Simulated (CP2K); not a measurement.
**AM1 run of C2H6AlN (SMILES CC#[N+][AlH3-])**

Aim: the energy change on altering one bond length of C2H6AlN at AM1, from 2 runs. 

The calculation is run with CP2K 2026.2.

6 further runs of the same task are left out: 2 that didn't finish, 4 set aside as unsound or not needed.

### Step 1. The structure to begin with

C2H6AlN has 10 atoms, charge 0, and is taken as a singlet. SMILES: `CC#[N+][AlH3-]`. The shape is that of a PBE0-D4/def2-TZVP optimisation.

Bond lengths: C1–C2 1.442 Å, C2–N3 1.143 Å, N3–Al4 2.024 Å, C1–H5 1.091 Å, C1–H6 1.091 Å, C1–H7 1.091 Å, Al4–H8 1.600 Å, Al4–H9 1.600 Å, Al4–H10 1.600 Å. Some angles: C1–C2–N3 180.0°, C2–N3–Al4 179.8°, C2–C1–H5 109.6°, C2–C1–H6 109.7°, C2–C1–H7 109.6°, N3–Al4–H8 99.2°, N3–Al4–H9 99.2°, N3–Al4–H10 99.2°, H5–C1–H6 109.3°, H5–C1–H7 109.3°.

### Step 2. A single-point energy at AM1

The input, calc.inp:

```
&GLOBAL
  PROJECT_NAME calc
  RUN_TYPE ENERGY
  PRINT_LEVEL MEDIUM
&END GLOBAL

&FORCE_EVAL
  METHOD Quickstep
  &DFT
    CHARGE 0
    MULTIPLICITY 1
    &QS
      METHOD AM1
      EPS_DEFAULT 1.0E-10
      &SE
        &COULOMB
          CUTOFF [angstrom] 50
          RC_RANGE [angstrom] 0
        &END COULOMB
        &EXCHANGE
          CUTOFF [angstrom] 50
          RC_RANGE [angstrom] 0
        &END EXCHANGE
      &END SE
    &END QS
    &POISSON
      PERIODIC NONE
      POISSON_SOLVER ANALYTIC
    &END POISSON
    &SCF
      SCF_GUESS ATOMIC
      EPS_SCF 1.0E-06
      MAX_SCF 50
      &OT ON
        MINIMIZER DIIS
        PRECONDITIONER FULL_ALL
      &END OT
      &OUTER_SCF
        EPS_SCF 1.0E-06
        MAX_SCF 10
      &END OUTER_SCF
    &END SCF
    &PRINT
      &MOMENTS
        PERIODIC F
        REFERENCE COM
        MAX_MOMENT 1
      &END MOMENTS
      &MO_CUBES
        NLUMO 5
        NHOMO -1
        WRITE_CUBE F
      &END MO_CUBES
      &HIRSHFELD OFF
      &END HIRSHFELD
    &END PRINT
  &END DFT
  &SUBSYS
    &CELL
      ABC [angstrom] 12.4 13.2 12.6
      PERIODIC NONE
    &END CELL
    &COORD
      UNIT bohr
      C     -1.8887813     2.9183041    -2.2990408
      C     -0.6510106     1.0081689    -0.8019998
      N      0.3312690    -0.5058797     0.3855041
      Al     2.0779428    -3.1790863     2.4904701
      H     -2.8325105     4.2679465    -1.0582466
      H     -3.2850999     2.0354240    -3.5332209
      H     -0.4934075     3.9098434    -3.4487502
      H      1.0168616    -5.6523598     1.1122928
      H      0.9278555    -2.4889583     5.2005263
      H      4.9535391    -2.4099677     1.9581342
    &END COORD
    &TOPOLOGY
      &CENTER_COORDINATES
      &END CENTER_COORDINATES
    &END TOPOLOGY
  &END SUBSYS
&END FORCE_EVAL
```

Command:

```bash
$ OMP_NUM_THREADS=1 cp2k.psmp -i calc.inp > calc.out 2>&1
```

Output:

```text
CP2K| version string:                                       CP2K version 2026.2
[...]
 GLOBAL| Method name                                                        CP2K
[...]
 GLOBAL| Run type                                                         ENERGY
[...]
                             - Atoms:                                         10
[...]
                             - Spherical basis functions:                     22
[...]
 Number of electrons:                                                         22
[...]
     1 OT DIIS     0.15E+00    0.0     0.38803951       -17.6633153609 -1.77E+01
[...]
     5 OT DIIS     0.15E+00    0.0     0.00000045       -21.8446163980 -1.23E-10
  *** SCF run converged in     5 steps ***
  Core-core repulsion energy [eV]:                           1158.11830493306093
  Core Hamiltonian energy [eV]:                              -897.09100957258772
  Two-electron integral energy [eV]:                        -1710.89907473353219
  Electronic energy [eV]:                                   -1752.54054693935359
  Total energy [eV]:                                         -594.42224200629300
  Atomic reference energy [eV]:                               595.56298441680872
  Heat of formation [kcal/mol]:                                26.30614700580422
[...]
 SE_DIPOLE| Moment [Debye]          3.31390691      -5.09021226       4.00003987
 SE_DIPOLE| Derivative [a.u.]       0.00000000       0.00000000       0.00000000
 *** WARNING in qs_scf_post_se.F:140 :: Printing of MO cube files not ***
 *** implemented for Semi-Empirical method.                           ***
 ENERGY| Total FORCE_EVAL ( QS ) energy [hartree]            -21.844616398040088
[...]
```

Wall time 3.3 s (1 thread of Intel Xeon at 2.50GHz (Skylake/Cascade Lake), shared host); peak memory 0.18 GiB.

### Step 3. The distorted shape at the same level

The input, qs.inp:

```
&FORCE_EVAL
 METHOD Quickstep
 &DFT
  CHARGE 0
  MULTIPLICITY 1
  &QS
   METHOD AM1
   EPS_DEFAULT 1.0E-10
   &SE
    &COULOMB
     CUTOFF [angstrom] 50
     RC_RANGE [angstrom] 0
    &END COULOMB
    &EXCHANGE
     CUTOFF [angstrom] 50
     RC_RANGE [angstrom] 0
    &END EXCHANGE
   &END SE
  &END QS
  &POISSON
   PERIODIC NONE
   POISSON_SOLVER ANALYTIC
  &END POISSON
  &SCF
   SCF_GUESS ATOMIC
   EPS_SCF 1.0E-06
   MAX_SCF 50
   &OT ON
    MINIMIZER DIIS
    PRECONDITIONER FULL_ALL
   &END OT
   &OUTER_SCF
    EPS_SCF 1.0E-06
    MAX_SCF 10
   &END OUTER_SCF
  &END SCF
  &PRINT
   &MOMENTS
    PERIODIC F
    REFERENCE COM
    MAX_MOMENT 1
   &END MOMENTS
   &MO_CUBES
    NLUMO 5
    NHOMO -1
    WRITE_CUBE F
   &END MO_CUBES
   &HIRSHFELD OFF
   &END HIRSHFELD
  &END PRINT
 &END DFT
 &SUBSYS
  &CELL
   ABC [angstrom] 12.4 13.2 12.7
   PERIODIC NONE
  &END CELL
  &COORD
   UNIT bohr
   C     -2.0981270     2.7695448    -2.1265504
   C     -0.8603564     0.8594096    -0.6295093
   N      0.1219232    -0.6546389     0.5579946
   Al     1.8685971    -3.3278455     2.6629605
   H     -3.0418562     4.1191872    -0.8857562
   H     -3.4944456     1.8866648    -3.3607305
   H     -0.4934075     3.9098434    -3.4487502
   H      0.8075159    -5.8011191     1.2847832
   H      0.7185098    -2.6377175     5.3730167
   H      4.7441933    -2.5587270     2.1306246
  &END COORD
  &TOPOLOGY
   &CENTER_COORDINATES
   &END CENTER_COORDINATES
  &END TOPOLOGY
 &END SUBSYS
&END FORCE_EVAL

&GLOBAL
 PROJECT qs
 RUN_TYPE ENERGY
 PRINT_LEVEL MEDIUM
&END GLOBAL
```

Command:

```bash
$ OMP_NUM_THREADS=1 cp2k.psmp -i qs.inp -o qs.out
```

Output:

```text
CP2K| version string:                                       CP2K version 2026.2
[...]
 GLOBAL| Method name                                                        CP2K
[...]
 GLOBAL| Run type                                                         ENERGY
[...]
                             - Atoms:                                         10
[...]
                             - Spherical basis functions:                     22
[...]
 Number of electrons:                                                         22
[...]
     1 OT DIIS     0.15E+00    0.0     0.37940527       -17.7142037045 -1.77E+01
[...]
     5 OT DIIS     0.15E+00    0.0     0.00000052       -21.8367224424 -1.27E-10
  *** SCF run converged in     5 steps ***
  Core-core repulsion energy [eV]:                           1151.30686459699086
  Core Hamiltonian energy [eV]:                              -896.17882121317655
  Two-electron integral energy [eV]:                        -1698.67095986644472
  Electronic energy [eV]:                                   -1745.51430114639902
  Total energy [eV]:                                         -594.20743654940804
  Atomic reference energy [eV]:                               595.56298441680872
  Heat of formation [kcal/mol]:                                31.25967891131936
[...]
 SE_DIPOLE| Moment [Debye]          3.24108387      -5.18189224       4.09602044
 SE_DIPOLE| Derivative [a.u.]       0.00000000       0.00000000       0.00000000
 *** WARNING in qs_scf_post_se.F:140 :: Printing of MO cube files not ***
 *** implemented for Semi-Empirical method.                           ***
 ENERGY| Total FORCE_EVAL ( QS ) energy [hartree]            -21.836722442406767
[...]
```

Run time: 2.9 s. Hardware: 1 thread of Intel Xeon at 2.50GHz (Skylake/Cascade Lake), shared host; peak memory 0.18 GiB.

### Step 4. Summary of results

Level: AM1.

| quantity | value |
| --- | --- |
| first shape: total energy | -21.84462 Eh |
| first shape: dipole moment | 7.27 D |
| first shape: heat of formation | 26.3 kcal/mol |
| distorted shape: total energy | -21.83672 Eh |
| distorted shape: dipole moment | 7.36 D |
| distorted shape: heat of formation | 31.3 kcal/mol |
| energy change with the C1–H7 bond stretched from 1.091 to 1.255 Å | 0.215 eV |

With the C1–H7 bond stretched from 1.091 to 1.255 Å the energy rises by 0.21 eV (20.7 kJ/mol). The first shape isn't relaxed at this level, so the change isn't measured from a minimum.
